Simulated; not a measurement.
# GdBr3 (C2/m): melt, quench and glass, part 2 of 4

Aim: pack the atoms of GdBr3 (C2/m) at random at 1.22 times the crystal's volume, melt them at 1600 K, quench, and relax to a glass.

DFT PBEsol, scalar-relativistic, plane waves, PAW. Earlier steps stand in the parts before.

### 8 Snapshots as a file

Positions (Å) and forces (eV/Å):

```xyz
16
Lattice="9.017 0.000 0.000 0.000 9.017 0.000 0.000 0.000 9.017" Properties=species:S:1:pos:R:3:forces:R:3 pbc="T T T" time_fs=54.0 T=1494 dE=0.7615
Br    4.987    5.419    7.380   -0.158   -0.123   -0.865
Br    3.277    8.609   -0.098   -0.578    0.759   -1.526
Br    3.582    8.310    3.053   -0.848   -0.394    0.430
Br    4.675    1.634    6.496    0.703    0.325   -0.366
Br   -0.672    5.359    8.345   -0.030    0.146    0.323
Br   -0.146    4.485    4.803    0.945    0.441   -0.110
Br   -0.084    1.787    7.763    0.423   -0.417    0.485
Br    6.017    3.572    3.825   -0.545   -0.623   -0.247
Br    6.518    8.413    1.320   -0.050   -0.625   -0.572
Br    2.459    4.018    1.267    0.297    0.478    0.009
Br    6.948    8.029    5.246    0.768   -1.149    0.989
Br    0.089    1.420    3.274    0.390   -0.202   -0.956
Gd    5.868    0.581    3.688   -0.187    1.964   -0.092
Gd    7.222    3.722    6.599   -0.652   -0.501   -0.071
Gd    1.598    1.485    0.957   -1.249   -0.147    0.608
Gd    4.115    6.275    0.590    0.771    0.068    1.961
16
Lattice="9.017 0.000 0.000 0.000 9.017 0.000 0.000 0.000 9.017" Properties=species:S:1:pos:R:3:forces:R:3 pbc="T T T" time_fs=111.0 T=1441 dE=1.2167
Br    4.946    5.448    7.303    0.460   -0.502   -2.010
Br    3.184    8.414   -0.243   -1.075    1.662   -1.228
Br    3.548    8.200    3.075   -0.227    0.230    0.365
Br    4.933    1.749    6.534    0.318    0.312    0.085
Br   -0.647    5.318    8.613   -0.592   -0.336   -0.550
Br    0.268    4.453    4.773   -0.294    0.354    1.229
Br   -0.107    1.833    7.998   -0.371   -0.145   -0.557
Br    6.257    3.657    3.878   -0.719   -0.134   -0.358
Br    6.463    8.534    1.324   -0.251   -0.154    0.169
Br    2.659    3.869    1.209    0.575    0.980    0.145
Br    7.077    8.159    5.251    0.718   -0.876    0.640
Br    0.078    1.772    3.283    0.594   -0.809   -1.345
Gd    5.767    0.834    3.981   -0.363    0.063   -1.490
Gd    7.186    3.780    6.530    1.363    0.410    0.165
Gd    1.575    1.533    0.933   -0.910   -1.384    1.450
Gd    4.090    6.197    0.469    0.775    0.328    3.288
16
Lattice="9.017 0.000 0.000 0.000 9.017 0.000 0.000 0.000 9.017" Properties=species:S:1:pos:R:3:forces:R:3 pbc="T T T" time_fs=165.0 T=1982 dE=0.5007
Br    4.664    5.257    7.312    0.106   -0.109   -0.617
Br    3.289    8.574   -0.520   -0.628   -0.130    0.047
Br    3.392    8.334    3.051   -0.052    0.390    0.048
Br    5.117    1.877    6.288   -0.364    0.005    1.312
Br   -0.833    5.427    8.724   -0.669   -0.455   -0.653
Br    0.179    4.487    5.067    3.025    0.937   -1.923
Br   -0.276    1.730    7.950    0.395    0.079    0.274
Br    6.021    3.672    3.796    0.048    0.622   -0.866
Br    6.318    8.516    1.128   -0.250   -0.427    0.527
Br    2.729    3.937    1.250    0.130    0.242    0.166
Br    7.171    8.133    5.413   -0.332    0.412   -0.601
Br    0.143    1.611    3.007   -0.821   -0.121    0.929
Gd    5.772    0.951    3.946    0.580   -2.114   -1.148
Gd    7.314    3.915    6.359   -2.435   -0.460    3.525
Gd    1.640    1.466    1.013    0.311   -0.864   -1.621
Gd    4.272    6.212    0.663    0.956    1.992    0.599
16
Lattice="9.017 0.000 0.000 0.000 9.017 0.000 0.000 0.000 9.017" Properties=species:S:1:pos:R:3:forces:R:3 pbc="T T T" time_fs=219.0 T=2110 dE=-0.2549
Br    4.608    5.115    7.235    0.217    0.130   -0.025
Br    3.252    8.331   -0.570   -0.638    0.156    0.312
Br    3.025    8.415    3.119    0.892    0.445   -0.282
Br    5.118    2.044    6.072   -0.130   -0.219    0.526
Br   -0.879    5.477    8.568   -0.438   -0.019    0.175
Br    0.433    4.447    5.045    0.068    0.041    0.133
Br   -0.008    1.812    8.033   -0.327    0.079   -0.356
Br    6.298    3.726    3.470   -0.176   -0.431   -0.211
Br    6.388    8.366    0.940   -0.292   -0.171    0.786
Br    2.592    4.185    1.458    0.066   -0.369   -0.125
Br    7.205    8.268    5.496   -0.542   -0.035   -0.499
Br   -0.015    1.129    3.262    0.059    0.226   -0.798
Gd    5.711    0.715    3.791    0.760   -0.038   -0.194
Gd    7.378    3.946    6.531   -0.279   -0.153   -0.365
Gd    1.572    1.461    1.081    0.556   -0.370    0.893
Gd    4.582    6.208    0.644    0.203    0.732    0.031
16
Lattice="9.017 0.000 0.000 0.000 9.017 0.000 0.000 0.000 9.017" Properties=species:S:1:pos:R:3:forces:R:3 pbc="T T T" time_fs=276.0 T=1323 dE=0.3116
Br    4.509    4.983    7.072    0.285    0.620    0.573
Br    3.214    8.168   -0.608   -0.965    0.398    0.122
Br    3.035    8.469    3.244    0.934    0.448   -0.402
Br    5.086    2.110    5.972    0.010   -0.429    0.182
Br   -1.009    5.747    8.580   -0.936   -0.651   -0.323
Br    0.542    4.489    5.193   -0.789   -0.157    0.482
Br    0.057    1.784    7.937   -0.243    0.138   -0.031
Br    6.360    4.076    3.281   -0.262   -0.471    0.128
Br    6.123    8.468    0.923    0.331    0.289    0.896
Br    2.465    4.277    1.385    0.176   -0.540   -0.182
Br    7.164    8.230    5.402   -0.406   -0.229   -0.177
Br    0.096    1.149    3.410    0.026    0.383   -1.243
Gd    5.716    0.672    3.776    0.419   -0.066   -0.593
Gd    7.248    3.960    6.534    0.892    0.692   -0.481
Gd    1.606    1.449    1.058    0.152   -0.145    1.129
Gd    4.631    6.179    0.552    0.374   -0.280   -0.080
16
Lattice="9.017 0.000 0.000 0.000 9.017 0.000 0.000 0.000 9.017" Properties=species:S:1:pos:R:3:forces:R:3 pbc="T T T" time_fs=330.0 T=1749 dE=-0.1091
Br    4.419    5.140    6.856    0.460    0.513    0.728
Br    2.924    8.236   -0.617   -0.243    0.092    0.662
Br    3.165    8.578    3.240    0.028    0.440   -0.436
Br    5.103    2.005    6.027    0.008    0.261   -0.044
Br   -1.325    5.668    8.805   -0.971   -0.584   -0.459
Br    0.504    4.580    5.392   -0.082    0.047    0.164
Br    0.124    1.555    7.770    0.141    0.304    0.697
Br    6.671    3.953    3.330   -0.724   -0.192    0.360
Br    6.078    8.500    0.879    0.178    0.437    0.646
Br    2.619    4.334    1.339    0.117   -0.601   -0.120
Br    6.947    8.402    5.524   -0.074   -0.835   -0.244
Br   -0.371    1.248    3.305    0.904   -0.081   -1.239
Gd    5.720    0.699    3.617    0.782    0.514    0.250
Gd    7.156    4.036    6.371   -0.167    0.099   -0.191
Gd    1.593    1.431    1.068   -0.377   -0.319    0.149
Gd    4.730    6.174    0.460    0.020   -0.096   -0.924
```

### 9 The quench, with velocities drawn anew

Contents of input.yaml:

```yaml
crystal:
  lattice:
    - [9.0167939017, 0.0, 0.0]
    - [0.0, 9.0167939017, 0.0]
    - [0.0, 0.0, 9.0167939017]
  atoms:
    - { symbol: Br, position: [0.4901256917, 0.5700538929, 0.7603542193] }
    - { symbol: Br, position: [0.3243148759, 0.9133811715, 0.9315727473] }
    - { symbol: Br, position: [0.3509809734, 0.9513814708, 0.3593522907] }
    - { symbol: Br, position: [0.5659668457, 0.2223931391, 0.6683844783] }
    - { symbol: Br, position: [0.8530705942, 0.6285562192, 0.9765235968] }
    - { symbol: Br, position: [0.0558867119, 0.507966114, 0.5979573138] }
    - { symbol: Br, position: [0.0137291421, 0.1724223587, 0.8617034622] }
    - { symbol: Br, position: [0.7398909981, 0.4384500582, 0.369340133] }
    - { symbol: Br, position: [0.6740751472, 0.9427366641, 0.0974820324] }
    - { symbol: Br, position: [0.2904229023, 0.4806088439, 0.1484452531] }
    - { symbol: Br, position: [0.7705023049, 0.9318360602, 0.6126721863] }
    - { symbol: Br, position: [0.9588227132, 0.1384076999, 0.3665325633] }
    - { symbol: Gd, position: [0.6343391677, 0.077472723, 0.4010873253], spin: 7.59 }
    - { symbol: Gd, position: [0.7936204974, 0.4475676442, 0.7065639767], spin: 7.59 }
    - { symbol: Gd, position: [0.1767201896, 0.1587265786, 0.1184805239], spin: 7.59 }
    - { symbol: Gd, position: [0.5245359541, 0.6846945245, 0.0509798721], spin: 7.59 }
basis:
  ecutwfc: 420
kpoints:
  mp_grid: { grid: [1, 1, 1] }
hamiltonian:
  xc: pbesol
scf:
  occupations: { method: gaussian, width: 0.1 }
  lower_state_search: "off"
  convergence: { dr2_threshold: 1.0e-06 }
output:
  forces: true
  stress: true
  eigenvalues: true
  populations: true
magnetization:
  spin_polarized: true
md:
  timestep: 3.0
  n_steps: 92
  ensemble: nvt_langevin
  friction: 0.04
  temperature: 1600
  initial_velocities: maxwell_boltzmann
  seed: 404831
  temperature_schedule: [{ n_steps: 92, end_temperature: 300 }]
```

Command:

```sh
> dft run input.yaml --threads 8 --pin off --max-ram 14336MiB --backend cpu --events-out ev --progress --plain --runs-dir out
```

Output (excerpt; [...] marks lines left out):

```text
Warning: md: disabling space-group detection — thermal motion breaks the input geometry's symmetry, so no spatial operation reduces the k-mesh or symmetrises the density; time reversal is kept, so that k and −k are solved as one point where they differ and the mesh holds both, and exact [...]
Warning: scf.convergence.dr2_threshold = 1e-6 eV is looser than this run's default, which is 1e-7 eV or tighter. The error in the forces grows as the threshold's square root, so leave the key out unless less accurate forces are enough
Warning: output.stress: scf.convergence.dr2_threshold = 1e-6 eV is looser than the 1.6e-9 eV advised for a printed stress (1e-10 eV for each atom of the cell: 16). What an SCF threshold leaves in a stress goes as its square root, and in the free energy as the threshold itself, and one [...]
Warning: RAYON_NUM_THREADS=8 ignored (pool sized by the plan → 8); use --threads N
[...]
Basis set: ecut = 420 eV, 14363 PW (Γ), exchange–correlation on 128×128×128 points (8 copies of the dense FFT grid, shifted against one another)
Bands: 112, of which v1, the nominal top of the filled ones, is band 78 counted from 1 (77 counted from 0)
Symmetry: 1 space group operations
k-points: 1
[...]
Starting moments: Σ|m| = 30.36 μB on 4 of 16 sites
[...]
SCF iter   1: F=—  HF=-69892.730896 eV  |F-HF|=—  |Δ(HF+E_count)|=         —  Δρ=3.71e-1 (↑1.17e-1 ↓3.71e-1)  dr2=2.50e3  dr2_m=1.27e2  M=3.248 μB ∫|m|=4.657 μB  β_m=0.02  ethr=3.10e-3  ⟨swp⟩=6.5  Hψ=919  notcnv=0
[...]
spin-set hold released at iteration 14 (site moments contracting): the magnetisation degrees of freedom join the quasi-Newton model from the next iteration; the mixer history was flushed
[...]
SCF iter  36: F=—  HF=-69773.843021 eV  |F-HF|=—  |Δ(HF+E_count)|=   2.20e-4  Δρ=3.21e-4 (↑2.52e-5 ↓3.21e-4)  dr2=1.14e-3  dr2_m=1.71e-4  M=27.964 μB ∫|m|=28.132 μB  β_m=0.29  ethr=2.94e-6  ⟨swp⟩=1.5  Hψ=199  notcnv=0  defer=26
```

### 10 More of the same log: quench, thermostat set-point from 1600 to 300 K

The log, continued (excerpt; [...] marks lines left out):

```text
SCF iter  37: F=—  HF=-69773.842995 eV  |F-HF|=—  |Δ(HF+E_count)|=   2.59e-5  Δρ=1.63e-4 (↑1.17e-5 ↓1.63e-4)  dr2=2.91e-4  dr2_m=4.38e-5  M=27.968 μB ∫|m|=28.136 μB  β_m=0.26  ethr=7.29e-7  ⟨swp⟩=1.0  Hψ=194  notcnv=0  defer=26
[...]
md step     0: t =     0.00 fs  T =  1500.0 K (target 1600.0 K)  F+E_penalty+E_count = -69773.84379044 eV  E_kin = 3.102240 eV  P_inst = -2.0544 GPa  (40 SCF iters)
[...]
md step    32: t =    96.00 fs  T =   953.1 K (target 1154.9 K)  F+E_penalty+E_count = -69772.04172119 eV  E_kin = 1.971151 eV  P_inst = 0.1868 GPa  (11 SCF iters)
md step    33: t =    99.00 fs  T =  1054.7 K (target 1140.8 K)  F+E_penalty+E_count = -69772.09809358 eV  E_kin = 2.181328 eV  P_inst = 0.1015 GPa  (10 SCF iters)
md step    34: t =   102.00 fs  T =  1147.0 K (target 1126.6 K)  F+E_penalty+E_count = -69772.18027906 eV  E_kin = 2.372258 eV  P_inst = 0.0039 GPa  (10 SCF iters)
```

### 11 More of the same log: quench, thermostat set-point from 1600 to 300 K

The log, continued (excerpt; [...] marks lines left out):

```text
md step    35: t =   105.00 fs  T =  1115.4 K (target 1112.5 K)  F+E_penalty+E_count = -69772.26565767 eV  E_kin = 2.306916 eV  P_inst = -0.1189 GPa  (10 SCF iters)
[...]
md step    49: t =   147.00 fs  T =  1148.8 K (target 914.7 K)  F+E_penalty+E_count = -69773.55557646 eV  E_kin = 2.375994 eV  P_inst = -1.1087 GPa  (9 SCF iters)
[...]
     3     Br      7.1885     0.0084
     4     Br      7.2620     0.0082
     5     Br      7.2280     0.0238
     6     Br      7.3487     0.0193
     7     Br      7.3986     0.0272
     8     Br      7.0873     0.0127
     9     Br      7.3087    -0.0067
    10     Br      7.2240    -0.0074
    11     Br      7.1309     0.0038
    12     Gd     17.3400     6.9732
    13     Gd     17.1834     6.9526
    14     Gd     17.2072     6.9719
    15     Gd     17.1371     6.9670
  spilling = 0.002675 (of n_electrons = 156.000000)
```

Run time: 4.4 min. Hardware: 8 threads of Arm Neoverse V1, shared host; peak memory 1 GiB.

### 12 What the atoms did

The trajectory, every 5 steps (energies from step 0); msd is the mean square displacement from the start, the centre of mass held:

```tsv
time (fs)	T (K)	potential energy change (meV/atom)	pressure (GPa)	msd Br (Å²)	msd Gd (Å²)
0.0	1500	0.0	-2.1	0.000	0.000
15.0	1944	27.1	-1.3	0.010	0.003
30.0	1882	81.2	-0.3	0.039	0.019
45.0	1472	152.9	0.7	0.077	0.041
60.0	1385	165.8	1.1	0.106	0.042
75.0	1026	146.3	0.8	0.122	0.036
90.0	1115	120.1	0.5	0.129	0.030
105.0	1115	98.6	-0.1	0.133	0.033
120.0	1119	73.8	-0.4	0.140	0.033
135.0	1168	38.9	-0.8	0.141	0.030
150.0	1021	14.0	-1.2	0.139	0.029
165.0	1109	-6.1	-1.2	0.138	0.026
180.0	1273	-15.7	-1.1	0.146	0.022
195.0	844	-15.6	-1.1	0.164	0.024
210.0	879	-15.8	-1.1	0.170	0.033
225.0	910	-9.7	-1.0	0.170	0.047
240.0	494	-16.2	-1.2	0.172	0.059
255.0	411	-29.2	-1.5	0.179	0.067
270.0	303	-37.9	-1.7	0.181	0.067
276.0	334	-40.9	-1.7	0.183	0.066
```

time (fs), T (K) and a bar:
```
      0.0       1500 #######################
     12.0       1498 #######################
     24.0       1834 ##############################
     36.0       1444 ######################
     48.0       1183 #################
     60.0       1385 #####################
     72.0        941 ############
     84.0       1212 ##################
     96.0        953 ############
    108.0       1322 ####################
    120.0       1119 ################
    132.0       1006 #############
    144.0       1165 #################
    156.0       1212 ##################
    168.0        987 #############
    180.0       1273 ###################
    192.0       1063 ###############
    204.0        891 ###########
    216.0        845 ##########
    228.0        889 ###########
    240.0        494 ###
    252.0        474 ###
    264.0        382 #
    276.0        334
```

Pair distribution over the second half of the run:

```tsv
r (Å)	g Br–Br	g Br–Gd
0.68	0.00	0.00
0.84	0.00	0.00
1.00	0.00	0.00
1.16	0.00	0.00
1.32	0.00	0.00
1.48	0.00	0.00
1.64	0.00	0.00
1.80	0.00	0.00
1.96	0.00	0.00
2.12	0.00	0.00
2.28	0.00	0.00
2.44	0.00	0.42
2.60	0.00	3.08
2.76	0.00	5.31
2.92	0.00	5.76
3.08	0.10	3.42
3.24	0.78	0.56
3.40	1.47	0.06
3.56	1.41	0.03
3.72	2.05	0.79
3.88	1.86	1.22
4.04	0.99	0.14
4.20	0.84	0.17
4.36	2.21	0.16
```

First peaks of g(r) that rise above 1 (not always the tallest), and, where a minimum follows, the mean number of second-named atoms round a first-named one up to the next minimum:

```tsv
pair	peak (Å)	height	minimum (Å)	neighbours
Br–Br	3.80	2.2	4.12	3.6
Br–Gd	2.84	6.5	3.48	1.7
```

### 13 Snapshots as a file

Extended XYZ, with forces in eV/Å:

```xyz
16
Lattice="9.017 0.000 0.000 0.000 9.017 0.000 0.000 0.000 9.017" Properties=species:S:1:pos:R:3:forces:R:3 pbc="T T T" time_fs=45.0 T=1472 dE=2.4464
Br    4.686    4.937    7.131   -2.825    1.354   -0.252
Br    2.929    8.404    8.466   -0.343   -0.351    0.407
Br    3.145    8.457    3.183    0.008    0.579   -0.196
Br    5.341    2.230    6.055   -1.076   -2.129   -0.568
Br    7.663    5.445    8.829   -0.753   -0.069   -0.052
Br    0.385    4.579    5.269    0.260    0.110    0.451
Br    0.419    1.434    7.682   -0.357    0.439    0.258
Br    6.882    3.875    3.364   -1.513    0.659   -0.228
Br    5.820    8.606    0.895    0.835    0.015    0.379
Br    2.723    4.380    1.131   -0.375   -0.785    0.243
Br    7.096    8.496    5.642   -0.650   -1.274    0.171
Br    8.337    1.263    3.539    3.031   -0.090   -1.663
Gd    5.859    0.599    3.555   -1.121    0.113    0.760
Gd    6.941    4.177    6.280    3.707    0.609   -0.996
Gd    1.401    1.326    1.063    0.497   -0.549    0.380
Gd    4.720    6.041    0.419    0.675    1.369    0.907
16
Lattice="9.017 0.000 0.000 0.000 9.017 0.000 0.000 0.000 9.017" Properties=species:S:1:pos:R:3:forces:R:3 pbc="T T T" time_fs=93.0 T=1115 dE=1.8615
Br    4.401    4.771    7.258   -0.193    1.305   -0.062
Br    2.888    8.452    8.641   -0.006   -0.825   -0.211
Br    3.214    8.411    3.177    0.193    0.338   -0.030
Br    5.300    2.328    5.924   -0.546   -2.133   -0.902
Br    7.491    5.361    8.939   -0.489    0.124   -0.255
Br    0.251    4.513    5.232    2.858    0.454   -0.550
Br    0.493    1.299    7.615   -0.878    0.638   -0.708
Br    6.800    4.084    3.313   -1.162    0.035   -0.164
Br    5.815    8.645    0.848    1.026    0.277    0.494
Br    2.668    4.228    0.958   -0.462   -0.701    0.576
Br    7.174    8.347    5.831   -0.935   -0.504   -0.568
Br    8.435    1.097    3.467    1.785    0.221   -1.346
Gd    5.884    0.550    3.628   -0.434   -0.072    1.158
Gd    7.125    4.145    6.289   -1.555    0.719    0.941
Gd    1.470    1.298    0.906    0.414    0.288    1.594
Gd    4.672    6.149    0.517    0.385   -0.163    0.032
16
Lattice="9.017 0.000 0.000 0.000 9.017 0.000 0.000 0.000 9.017" Properties=species:S:1:pos:R:3:forces:R:3 pbc="T T T" time_fs=138.0 T=1207 dE=0.5422
Br    4.244    4.787    7.394    0.369    0.256   -1.393
Br    2.872    8.442    8.771   -0.318   -0.640   -0.370
Br    3.055    8.645    3.138    0.368    0.427    0.122
Br    5.196    2.227    5.742    0.074   -0.375   -0.026
Br    7.464    5.226    8.884   -0.271    0.399    0.325
Br    0.373    4.557    5.210    0.815    0.140    0.076
Br    0.437    1.421    7.567   -0.159    0.504    0.759
Br    6.589    4.299    3.341   -0.704    0.171   -0.023
Br    5.871    8.603    0.808    0.678   -0.067    0.747
Br    2.578    4.255    0.976   -0.775   -0.867    0.911
Br    7.062    8.141    5.735   -0.663   -0.268   -0.589
Br    8.569    1.096    3.309    0.401    0.191   -0.946
Gd    5.797    0.480    3.704    0.614   -0.303    0.306
Gd    7.177    4.204    6.401   -0.915   -0.288   -0.820
Gd    1.534    1.389    1.054   -0.363   -0.008    0.153
Gd    4.587    6.075    0.563    0.848    0.728    0.766
16
Lattice="9.017 0.000 0.000 0.000 9.017 0.000 0.000 0.000 9.017" Properties=species:S:1:pos:R:3:forces:R:3 pbc="T T T" time_fs=183.0 T=1101 dE=-0.2627
Br    4.334    4.922    7.249   -0.075    0.206   -0.500
Br    3.004    8.507    8.637    0.161   -0.775    0.278
Br    3.102    8.890    3.307    0.086    0.176   -0.344
Br    5.153    2.095    5.671   -0.057    0.586    1.033
Br    7.331    5.215    8.850    0.167    0.228    0.398
Br    0.509    4.405    5.235    0.079    0.095    0.245
Br    0.454    1.226    7.501   -0.149    0.681    1.083
Br    6.474    4.310    3.367   -0.480    0.210    0.059
Br    6.167    8.452    0.860   -0.111   -0.272    0.649
Br    2.561    3.951    1.216    0.187    0.070    0.127
Br    6.964    7.945    5.555   -0.354   -0.210   -0.327
Br    8.554    1.202    3.106    0.297    0.132   -0.573
Gd    5.815    0.524    3.729    1.020   -0.897   -0.766
Gd    7.205    4.144    6.361   -0.511   -0.330   -1.167
Gd    1.635    1.344    1.136   -0.634   -0.380   -0.496
Gd    4.680    6.044    0.581    0.375    0.481    0.299
16
Lattice="9.017 0.000 0.000 0.000 9.017 0.000 0.000 0.000 9.017" Properties=species:S:1:pos:R:3:forces:R:3 pbc="T T T" time_fs=231.0 T=806 dE=-0.1767
Br    4.439    5.005    7.107   -0.111    0.732    0.572
Br    3.002    8.529    8.502    0.331   -0.666    0.575
Br    3.067    9.077    3.286    0.247   -0.101   -0.126
Br    5.198    2.225    5.690    0.324   -0.564    0.150
Br    7.426    5.257    9.073   -0.456   -0.010   -0.629
Br    0.447    4.305    5.244    1.897    0.206   -0.710
Br    0.238    1.322    7.548    0.147    0.481    1.136
Br    6.353    4.198    3.322   -0.315    0.515    0.016
Br    6.365    8.395    1.110   -0.545   -0.421   -0.090
Br    2.599    3.784    1.476    0.468    0.739   -0.093
Br    7.038    8.004    5.495   -0.060   -0.679    0.158
Br    8.475    1.272    2.968    0.459    0.249   -0.298
Gd    5.891    0.419    3.665    0.170    0.666    0.298
Gd    7.235    4.248    6.229   -2.310   -0.302    0.661
Gd    1.654    1.336    1.201   -0.900   -0.648   -1.085
Gd    4.692    6.158    0.578    0.653   -0.198   -0.535
16
Lattice="9.017 0.000 0.000 0.000 9.017 0.000 0.000 0.000 9.017" Properties=species:S:1:pos:R:3:forces:R:3 pbc="T T T" time_fs=276.0 T=334 dE=-0.6548
Br    4.481    5.073    7.064   -0.127    0.588    0.272
Br    2.963    8.443    8.488    0.393   -0.612    0.472
Br    3.059    9.049    3.313    0.343   -0.077   -0.125
Br    5.119    2.211    5.702    0.494   -0.512    0.111
Br    7.445    5.269    9.087   -0.539    0.055   -0.692
Br    0.561    4.209    5.040   -0.172    0.127    0.334
Br    0.221    1.381    7.707    0.175    0.293    0.977
Br    6.313    4.263    3.362   -0.194    0.394    0.174
Br    6.336    8.412    1.259   -0.287   -0.621   -0.950
Br    2.729    3.891    1.501    0.157   -0.149   -0.282
Br    7.009    7.868    5.525   -0.191   -0.323   -0.180
Br    8.492    1.347    2.937    0.241    0.138   -0.127
Gd    5.922    0.419    3.663    0.041    0.661    1.392
Gd    7.193    4.259    6.153   -0.333   -0.052   -0.338
Gd    1.633    1.230    1.199   -0.315    0.714   -0.875
Gd    4.715    6.213    0.494    0.314   -0.626   -0.163
```

[end of part 2 of 4]
